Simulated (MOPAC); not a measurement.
# C2H9BBrP (SMILES CC[B@@H-]([P@H3+])Br) at MNDO

What is the electrostatic solvation energy at fixed shape (COSMO, water) of C2H9BBrP at MNDO? 

Program for the calculation: MOPAC 23.2.5.

4 further runs of the same task are left out: 2 that didn't finish, 2 set aside as unsound or not needed.

**1. Starting point**

C2H9BBrP: 14 atoms, total charge 0, spin state singlet. SMILES: `CC[B@@H-]([P@H3+])Br`. The shape is that of a GFN2-xTB optimisation. This is one conformer, not always the lowest.

Bond lengths: C1–C2 1.530 Å, C2–B3 1.620 Å, B3–P4 1.936 Å, B3–Br5 2.022 Å, C1–H6 1.089 Å, C1–H7 1.088 Å, C1–H8 1.088 Å, C2–H9 1.096 Å, C2–H10 1.097 Å, B3–H11 1.185 Å, P4–H12 1.379 Å, P4–H13 1.378 Å, P4–H14 1.398 Å. Some angles: C1–C2–B3 112.6°, C2–B3–P4 110.2°, C2–B3–Br5 113.0°, P4–B3–Br5 91.8°, C1–C2–H9 108.4°, C1–C2–H10 108.0°, B3–C2–H9 110.0°, B3–C2–H10 111.3°, C2–C1–H6 111.1°, C2–C1–H7 110.5°.

**2. Energy and forces at MNDO**

c2h9bbrp.mop

```
MNDO 1SCF BONDS DISP GRADIENTS AUX(PRECISION=6) THREADS=1
C2H9BBrP

C -1.318380 1 1.399410 1 0.992600 1
C -0.058540 1 0.878060 1 0.297400 1
B -0.300360 1 -0.537170 1 -0.452260 1
P 1.389750 1 -1.288870 1 -1.024150 1
Br -0.620200 1 -2.067410 1 0.830300 1
H -1.124770 1 2.345270 1 1.495320 1
H -1.667930 1 0.683710 1 1.733080 1
H -2.114490 1 1.551880 1 0.267360 1
H 0.275480 1 1.631980 1 -0.424450 1
H 0.736480 1 0.800070 1 1.049850 1
H -1.092190 1 -0.559450 1 -1.333750 1
H 1.329100 1 -2.587290 1 -1.483710 1
H 2.274100 1 -1.467770 1 0.016810 1
H 2.291950 1 -0.782420 1 -1.964400 1
```

Started as:

```bash
mopac c2h9bbrp.mop
```

c2h9bbrp.out:

```text
MOPAC v23.2.5
MNDO CALCULATION RESULTS
[...]
           Empirical Formula: C2 H9 B P Br  =    14 atoms
      MOLECULAR POINT GROUP   :   C1
[...]
     SCF FIELD WAS ACHIEVED
[...]
                              SUM =        -19.90655 KCAL/MOL = FINAL HEAT OF FORMATION
          TOTAL ENERGY            =       -958.45436 EV
          ELECTRONIC ENERGY       =      -3243.29761 EV
          CORE-CORE REPULSION     =       2284.84325 EV
          COSMO AREA              =        146.79 SQUARE ANGSTROMS
          COSMO VOLUME            =        142.09 CUBIC ANGSTROMS
          GRADIENT NORM           =        102.68292          =       27.44316 PER ATOM
          IONIZATION POTENTIAL    =         10.391915 EV
          HOMO LUMO ENERGIES (EV) =        -10.392 -0.963
          NO. OF FILLED LEVELS    =         16
          MOLECULAR WEIGHT        =        154.7809         POINT GROUP:  C1
[...]
                             CARTESIAN COORDINATES
   1    C       -1.318380000     1.399410000     0.992600000
   2    C       -0.058540000     0.878060000     0.297400000
   3    B       -0.300360000    -0.537170000    -0.452260000
   4    P        1.389750000    -1.288870000    -1.024150000
   5   Br       -0.620200000    -2.067410000     0.830300000
   6    H       -1.124770000     2.345270000     1.495320000
   7    H       -1.667930000     0.683710000     1.733080000
   8    H       -2.114490000     1.551880000     0.267360000
   9    H        0.275480000     1.631980000    -0.424450000
  10    H        0.736480000     0.800070000     1.049850000
  11    H       -1.092190000    -0.559450000    -1.333750000
  12    H        1.329100000    -2.587290000    -1.483710000
  13    H        2.274100000    -1.467770000     0.016810000
[...]
              NET ATOMIC CHARGES AND DIPOLE CONTRIBUTIONS
  ATOM NO.   TYPE          CHARGE      No. of ELECS.   s-Pop       p-Pop
    1          C           0.047075        3.9529     1.20929     2.74363
    2          C          -0.015061        4.0151     1.21150     2.80356
    3          B          -0.041378        3.0414     1.21931     1.82207
    4          P           0.238060        4.7619     1.58365     3.17829
    5         Br          -0.280752        7.2808     1.98675     5.29400
    6          H          -0.013213        1.0132     1.01321
    7          H           0.003696        0.9963     0.99630
    8          H          -0.007344        1.0073     1.00734
    9          H          -0.006978        1.0070     1.00698
   10          H          -0.011723        1.0117     1.01172
   11          H          -0.022382        1.0224     1.02238
   12          H           0.049534        0.9505     0.95047
[...]
 DIPOLE           X         Y         Z       TOTAL
 POINT-CHG.     3.352     0.450    -2.463     4.184
 HYBRID         1.427    -0.710    -0.243     1.612
 SUM            4.779    -0.260    -2.706     5.498
[...]
 * JOB ENDED NORMALLY *
[...]
```

Run time: 0.04 s. Hardware: 1 thread of Arm Neoverse N1, shared host.

**3. Energy and gradient at MNDO (COSMO water)**

c2h9bbrp.mop

```
MNDO EPS=78.4 BONDS 1SCF GRADIENTS MULLIK THREADS=1 AUX(PRECISION=6)
C2H9BBrP, MNDO

C
C 1 r2
B 2 r3 1 a3
P 3 r4 2 a4 1 d4
Br 3 r5 2 a5 1 d5
H 1 r6 2 a6 3 d6
H 1 r7 6 a7 2 d7
H 1 r8 7 a8 6 d8
H 2 r9 1 a9 7 d9
H 2 r10 9 a10 1 d10
H 3 r11 2 a11 9 d11
H 4 r12 3 a12 11 d12
H 4 r13 12 a13 3 d13
H 4 r14 13 a14 12 d14

r2 1.530459
r3 1.619674
a3 112.643340
r4 1.936126
a4 110.220080
d4 -169.648630
r5 2.022101
a5 113.034230
d5 -68.508280
r6 1.088514
a6 111.062000
d6 179.452720
r7 1.087530
a7 108.334280
d7 121.491980
r8 1.087663
a8 108.119340
d8 -117.326980
r9 1.095916
a9 108.405820
d9 -178.839580
r10 1.097415
a10 106.242970
d10 -115.865590
r11 1.185123
a11 117.415820
d11 -58.917370
r12 1.378684
a12 115.195260
d12 -58.108750
r13 1.377562
a13 99.080290
d13 120.596720
r14 1.398044
a14 98.104370
d14 -99.872840
```

Started as:

```bash
mopac c2h9bbrp.mop
```

c2h9bbrp.out, cut to the lines that bear on the results:

```text
MOPAC v23.2.5
MNDO CALCULATION RESULTS
[...]
           Empirical Formula: C2 H9 B P Br  =    14 atoms
      MOLECULAR POINT GROUP   :   C1
[...]
     SCF FIELD WAS ACHIEVED
[...]
          FINAL HEAT OF FORMATION =        -30.39120 KCAL/MOL =    -127.15680 KJ/MOL
          VAN DER WAALS AREA      =        146.79 SQUARE ANGSTROMS
          DIELECTRIC ENERGY       =         -0.57262 EV
          COSMO AREA              =        146.79 SQUARE ANGSTROMS
          COSMO VOLUME            =        142.04 CUBIC ANGSTROMS
          GRADIENT NORM           =         74.28008          =       19.85219 PER ATOM
          IONIZATION POTENTIAL    =         10.826156 EV
          HOMO LUMO ENERGIES (EV) =        -10.826 -0.201
          NO. OF FILLED LEVELS    =         16
          MOLECULAR WEIGHT        =        154.7809         POINT GROUP:  C1
[...]
                             CARTESIAN COORDINATES
   1    C        0.000000000     0.000000000     0.000000000
   2    C        1.530459000     0.000000000     0.000000000
   3    B        2.154023047     1.494828333     0.000000000
[...]
              NET ATOMIC CHARGES AND DIPOLE CONTRIBUTIONS
  ATOM NO.   TYPE          CHARGE      No. of ELECS.   s-Pop       p-Pop
    1          C           0.044042        3.9560     1.20990     2.74606
    2          C          -0.016093        4.0161     1.21107     2.80502
    3          B          -0.028307        3.0283     1.20312     1.82518
    4          P           0.123535        4.8765     1.55015     3.32632
    5         Br          -0.345852        7.3459     1.98600     5.35985
    6          H          -0.010203        1.0102     1.01020
    7          H          -0.009612        1.0096     1.00961
    8          H          -0.012028        1.0120     1.01203
    9          H           0.000198        0.9998     0.99980
   10          H          -0.007110        1.0071     1.00711
   11          H          -0.054809        1.0548     1.05481
   12          H           0.106601        0.8934     0.89340
[...]
 DIPOLE           X         Y         Z       TOTAL
 POINT-CHG.     5.601    -1.865     1.678     6.137
 HYBRID         1.275    -0.019    -0.455     1.354
 SUM            6.876    -1.884     1.223     7.234
[...]
 * JOB ENDED NORMALLY *
[...]
```

Wall time 0.06 s (1 thread of Arm Neoverse N1, shared host).

**4. Outcome**

Level: MNDO.

| quantity | value |
| --- | --- |
| gas phase: total energy | -35.22255 Eh |
| gas phase: dipole moment | 5.50 D |
| gas phase: HOMO energy | -10.39 eV |
| gas phase: LUMO energy | -0.96 eV |
| gas phase: HOMO–LUMO gap | 9.43 eV |
| gas phase: heat of formation at this unrelaxed shape | -19.9 kcal/mol |
| gas phase: largest force on an atom | 2.196 eV/Å |
| COSMO, water: dipole moment | 7.23 D |
| COSMO, water: HOMO energy | -10.83 eV |
| COSMO, water: LUMO energy | -0.20 eV |
| COSMO, water: HOMO–LUMO gap | 10.62 eV |
| COSMO, water: heat of formation | -30.4 kcal/mol |
| energy change from gas to solvent at fixed shape | -0.455 eV |

In words: The solvent model (COSMO, water) lowers the energy by 0.45 eV (−43.9 kJ/mol) at the same shape. It holds the electrostatic part alone, without cavity or dispersion terms. The largest force (gas phase) is 2.20 eV/Å: the shape isn't a stationary point for this species at this level.
